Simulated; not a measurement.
# Hf31LaO64: the cost of one run

All numbers are computed with an electronic-structure code (PAW, plane waves).

### 1 The starting cell

96 atoms (31 Hf, 1 La, 64 O); a = 10.192 Å, b = 10.353 Å, c = 10.541 Å, α = 90.00°, β = 99.61°, γ = 90.00°. All atoms were shaken off their sites by about 0.02 Å along each axis; atoms next to an added one may be pushed further to make room. Defect site 1: (0.639, 0.521, 0.604).

Steps to follow: (2) PBEsol relaxation at the single k point (¼, ¼, ¼), on 1 × NVIDIA GB300 Max-Q with 8 threads of Arm Neoverse-V2; (3) HSE06 relaxation at the single k point (¼, ¼, ¼), on 1 × NVIDIA GB300 Max-Q with 8 threads of Arm Neoverse-V2.

### 2 PBEsol relaxation in the fixed cell

in.yaml

```yaml
crystal:
  lattice:
    - [10.192033, 0.000000, -0.028122]
    - [0.000000, 10.353053, 0.000000]
    - [-1.730651, 0.000000, 10.398275]
  atoms:
    - { symbol: Hf, position: [0.138991, 0.021358, 0.106626] }
    - { symbol: Hf, position: [0.138773, 0.022045, 0.604000] }
    - { symbol: Hf, position: [0.139812, 0.523762, 0.105240] }
    - { symbol: Hf, position: [0.136192, 0.517463, 0.601221] }
    - { symbol: Hf, position: [0.639825, 0.022466, 0.105813] }
    - { symbol: Hf, position: [0.641948, 0.023614, 0.605493] }
    - { symbol: Hf, position: [0.635351, 0.520344, 0.104019] }
    - { symbol: Hf, position: [0.357566, 0.269290, 0.146263] }
    - { symbol: Hf, position: [0.361107, 0.270995, 0.648620] }
    - { symbol: Hf, position: [0.362619, 0.775921, 0.145385] }
    - { symbol: Hf, position: [0.361148, 0.772449, 0.643603] }
    - { symbol: Hf, position: [0.861890, 0.270634, 0.147667] }
    - { symbol: Hf, position: [0.861570, 0.270214, 0.642153] }
    - { symbol: Hf, position: [0.861765, 0.772643, 0.148642] }
    - { symbol: Hf, position: [0.862144, 0.769250, 0.647062] }
    - { symbol: Hf, position: [0.360351, 0.482214, 0.394021] }
    - { symbol: Hf, position: [0.361085, 0.476114, 0.899891] }
    - { symbol: Hf, position: [0.361365, 0.979157, 0.396016] }
    - { symbol: Hf, position: [0.363538, 0.973044, 0.895053] }
    - { symbol: Hf, position: [0.862170, 0.480512, 0.396007] }
    - { symbol: Hf, position: [0.863656, 0.480697, 0.898237] }
    - { symbol: Hf, position: [0.861318, 0.978430, 0.395312] }
    - { symbol: Hf, position: [0.857861, 0.979699, 0.893780] }
    - { symbol: Hf, position: [0.139753, 0.228300, 0.355534] }
    - { symbol: Hf, position: [0.141044, 0.233005, 0.854134] }
    - { symbol: Hf, position: [0.134532, 0.727874, 0.352530] }
    - { symbol: Hf, position: [0.142466, 0.731310, 0.855508] }
    - { symbol: Hf, position: [0.637162, 0.232100, 0.355279] }
    - { symbol: Hf, position: [0.640263, 0.228518, 0.853268] }
    - { symbol: Hf, position: [0.637292, 0.732014, 0.354039] }
    - { symbol: Hf, position: [0.637185, 0.724693, 0.855613] }
    - { symbol: La, position: [0.638595, 0.522592, 0.603380] }
    - { symbol: O, position: [0.036819, 0.165639, 0.171533] }
    - { symbol: O, position: [0.034701, 0.169205, 0.665895] }
    - { symbol: O, position: [0.035440, 0.665265, 0.172097] }
    - { symbol: O, position: [0.036439, 0.669048, 0.667747] }
    - { symbol: O, position: [0.533397, 0.170531, 0.170796] }
    - { symbol: O, position: [0.529811, 0.166337, 0.663920] }
    - { symbol: O, position: [0.538927, 0.669020, 0.170897] }
    - { symbol: O, position: [0.533294, 0.668665, 0.670382] }
    - { symbol: O, position: [0.465796, 0.418943, 0.082606] }
    - { symbol: O, position: [0.463537, 0.418774, 0.579380] }
    - { symbol: O, position: [0.464268, 0.918228, 0.083205] }
    - { symbol: O, position: [0.463990, 0.919091, 0.579253] }
    - { symbol: O, position: [0.966348, 0.418588, 0.078357] }
    - { symbol: O, position: [0.963373, 0.417200, 0.579651] }
    - { symbol: O, position: [0.964146, 0.919516, 0.081167] }
    - { symbol: O, position: [0.964464, 0.917462, 0.580746] }
    - { symbol: O, position: [0.462628, 0.327599, 0.325663] }
    - { symbol: O, position: [0.463868, 0.332475, 0.826525] }
    - { symbol: O, position: [0.463049, 0.833103, 0.326719] }
    - { symbol: O, position: [0.465300, 0.832396, 0.832668] }
    - { symbol: O, position: [0.963596, 0.331671, 0.329835] }
    - { symbol: O, position: [0.965108, 0.336067, 0.830034] }
    - { symbol: O, position: [0.966848, 0.834469, 0.328235] }
    - { symbol: O, position: [0.964160, 0.831765, 0.827338] }
    - { symbol: O, position: [0.037410, 0.082657, 0.417503] }
    - { symbol: O, position: [0.039806, 0.082777, 0.924023] }
    - { symbol: O, position: [0.033507, 0.580444, 0.421516] }
    - { symbol: O, position: [0.037235, 0.581090, 0.923114] }
    - { symbol: O, position: [0.532707, 0.080445, 0.416167] }
    - { symbol: O, position: [0.530687, 0.082204, 0.918699] }
    - { symbol: O, position: [0.537062, 0.577780, 0.415941] }
    - { symbol: O, position: [0.535230, 0.582026, 0.918657] }
    - { symbol: O, position: [0.222952, 0.380690, 0.242903] }
    - { symbol: O, position: [0.225506, 0.378859, 0.741822] }
    - { symbol: O, position: [0.222455, 0.880392, 0.241745] }
    - { symbol: O, position: [0.224779, 0.876434, 0.739293] }
    - { symbol: O, position: [0.723263, 0.377641, 0.239932] }
    - { symbol: O, position: [0.724695, 0.382404, 0.738838] }
    - { symbol: O, position: [0.720712, 0.880261, 0.240299] }
    - { symbol: O, position: [0.725763, 0.880766, 0.739288] }
    - { symbol: O, position: [0.276464, 0.129688, 0.008795] }
    - { symbol: O, position: [0.273199, 0.126498, 0.506434] }
    - { symbol: O, position: [0.275057, 0.630897, 0.013195] }
    - { symbol: O, position: [0.276259, 0.629431, 0.506862] }
    - { symbol: O, position: [0.776846, 0.127746, 0.007196] }
    - { symbol: O, position: [0.778385, 0.125356, 0.512611] }
    - { symbol: O, position: [0.780070, 0.630009, 0.010713] }
    - { symbol: O, position: [0.779332, 0.628457, 0.510971] }
    - { symbol: O, position: [0.277362, 0.123304, 0.261021] }
    - { symbol: O, position: [0.275382, 0.121638, 0.761879] }
    - { symbol: O, position: [0.274174, 0.618402, 0.260020] }
    - { symbol: O, position: [0.274387, 0.619122, 0.759568] }
    - { symbol: O, position: [0.776853, 0.122215, 0.261048] }
    - { symbol: O, position: [0.773573, 0.120818, 0.759436] }
    - { symbol: O, position: [0.772618, 0.622184, 0.262726] }
    - { symbol: O, position: [0.777448, 0.623207, 0.760833] }
    - { symbol: O, position: [0.223307, 0.368503, 0.487937] }
    - { symbol: O, position: [0.223326, 0.372630, 0.987535] }
    - { symbol: O, position: [0.222773, 0.867878, 0.489868] }
    - { symbol: O, position: [0.221748, 0.868501, 0.987864] }
    - { symbol: O, position: [0.724161, 0.368378, 0.491227] }
    - { symbol: O, position: [0.720834, 0.366615, 0.989882] }
    - { symbol: O, position: [0.726670, 0.871740, 0.489891] }
    - { symbol: O, position: [0.720226, 0.871373, 0.990486] }
  symmetry: { detect: false }
kpoints:
  mp_grid: { grid: [1, 1, 1], shift: [0.25, 0.25, 0.25] }
hamiltonian:
  xc: pbesol
total_charge: -1
scf:
  occupations: { method: fermi_dirac, width: 0.01 }
relax:
  f_tol: 0.03
  max_steps: 80
  escape_saddle: false
  adjacent_minimum: "off"
output:
  forces: true
  eigenvalues: true
  populations: true
  charged_corrections: { epsilon: 18 }
```

On the command line:

```console
dft run in.yaml --threads 8 --pin off --max-ram 118750MiB --runs-dir r --events-out ev --progress --plain --backend cuda --devices 0,
```

What time and memory should one allow on 1 × NVIDIA GB300 Max-Q with 8 threads of Arm Neoverse-V2, shared host?

About 12 s, with a peak of 2.3 GiB on the host.
